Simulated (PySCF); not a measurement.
# CaO (Calcium monoxide): CCSDT(Q)/STO-3G

Aim: the energy change on altering one bond length of CaO (Calcium monoxide) at CCSDT(Q)/STO-3G, from 2 runs. The job is set up through a Python script.

Program for the calculation: PySCF 2.14.0.

8 further runs of the same task are left out: 8 set aside as unsound or not needed.

## Step 1: The structure to begin with

CaO has 2 atoms, charge 0, and is taken as a singlet. As SMILES, `[O]=[Ca]`. The shape comes from GFN2-xTB, which is rough for such elements, and wasn't checked as a minimum.

Bond lengths: O1–Ca2 1.846 Å.

## Step 2: A single-point energy at CCSDT(Q)/STO-3G

Contents of input.py:

```python
from pyscf import gto, scf, cc

mol = gto.M(
    atom='O 0.000000 0.000000 0.000000; Ca 0.000000 0.000000 1.845680',
    verbose=3,
    spin=0,
    basis='sto-3g',
    max_memory=1860,
)

calc0 = scf.RHF(mol)
calc0.conv_tol = 1e-10
calc0.kernel()
if not calc0.converged:
    calc0 = calc0.newton().run(calc0.mo_coeff, calc0.mo_occ)

mycc = cc.CCSDT(calc0, frozen=6)
mycc.kernel()
e_bracket, e_q = mycc.ccsdt_q()
etot = mycc.e_tot + e_q
print('E(%s) = %.9f' % ('CCSDT(Q)', etot))
```

Launch:

```sh
$ OMP_NUM_THREADS=1 python input.py
```

The log of the run:

```text
converged SCF energy = -743.587091028502
_make_eris_incore_RCCSDT

WARN: A large `blksize` is being used, which may cause large memory consumption
      for storing contraction intermediates. If memory is sufficient, consider using
      `pyscf.cc.rccsdt_highm.RCCSDT` instead.

RCCSDT converged
E(RCCSDT) = -743.7474113662391   E_corr = -0.1603203377368517
E_corr(same-spin) = -0.0256167527434969
E_corr(oppo-spin) = -0.134703584993355
_make_eris_incore_RCCSDT
E(CCSDT(Q)) = -743.755246057
```

Wall time 0.98 s (1 thread of AMD EPYC 9R45 (Zen 5), shared host); peak memory 0.11 GiB.

## Step 3: The distorted shape at the same level

Contents of run.py:

```python
from pyscf import gto, cc

system = gto.M(
    atom='O 0.000000 0.000000 -3.322220; Ca 0.000000 0.000000 1.845680',
    basis='sto-3g',
    charge=0,
    max_memory=1860,
    verbose=3,
)

mf = system.RHF()
mf.conv_tol = 1e-10
mf.kernel()
if not mf.converged:
    mf = mf.newton().run(mf.mo_coeff, mf.mo_occ)

mycc = cc.CCSDT(mf, frozen=6)
mycc.kernel()
e_bracket, e_q = mycc.ccsdt_q()
energy = mycc.e_tot + e_q
print('E(%s) = %.9f' % ('CCSDT(Q)', energy))
```

Launch:

```sh
$ OMP_NUM_THREADS=1 python run.py
```

The log of the run:

```text
converged SCF energy = -743.650710082576
_make_eris_incore_RCCSDT

WARN: A large `blksize` is being used, which may cause large memory consumption
      for storing contraction intermediates. If memory is sufficient, consider using
      `pyscf.cc.rccsdt_highm.RCCSDT` instead.

RCCSDT converged
E(RCCSDT) = -743.7310717751596   E_corr = -0.08036169258328264
E_corr(same-spin) = -0.0012384098736936
E_corr(oppo-spin) = -0.079123282709589
_make_eris_incore_RCCSDT
E(CCSDT(Q)) = -743.731086921
```

It took 1.1 s on 1 thread of AMD EPYC 9R45 (Zen 5), shared host; peak memory 0.12 GiB.

## Step 4: What came out

Level: CCSDT(Q)/STO-3G, 6 core orbitals frozen.

| quantity | value |
| --- | --- |
| first shape: total energy | -743.75525 Eh |
| first shape: dipole moment (Hartree–Fock density) | 0.05 D |
| first shape: HOMO energy (Hartree–Fock orbitals) | -3.87 eV |
| first shape: LUMO energy (Hartree–Fock orbitals) | 4.07 eV |
| first shape: HOMO–LUMO gap (Hartree–Fock orbitals) | 7.94 eV |
| first shape: correlation energy (6 core orbitals frozen) | -168.2 mEh |
| first shape: T1 diagnostic | 0.132 |
| distorted shape: total energy | -743.73109 Eh |
| distorted shape: dipole moment (Hartree–Fock density) | 0.03 D |
| distorted shape: HOMO energy (Hartree–Fock orbitals) | -4.04 eV |
| distorted shape: LUMO energy (Hartree–Fock orbitals) | 5.65 eV |
| distorted shape: HOMO–LUMO gap (Hartree–Fock orbitals) | 9.69 eV |
| distorted shape: correlation energy (6 core orbitals frozen) | -80.4 mEh |
| distorted shape: T1 diagnostic | 0.001 |
| energy change with the O1–Ca2 bond stretched from 1.846 to 5.168 Å | 0.657 eV |

**Reading.** With the O1–Ca2 bond stretched from 1.846 to 5.168 Å the energy rises by 0.66 eV (15.2 kcal/mol). The first shape isn't relaxed at this level, so the change isn't measured from a minimum. The minimal basis adds a large error of its own. The T1 diagnostic (first shape) of 0.132 is above the customary mark for such species, so a single reference may not serve.
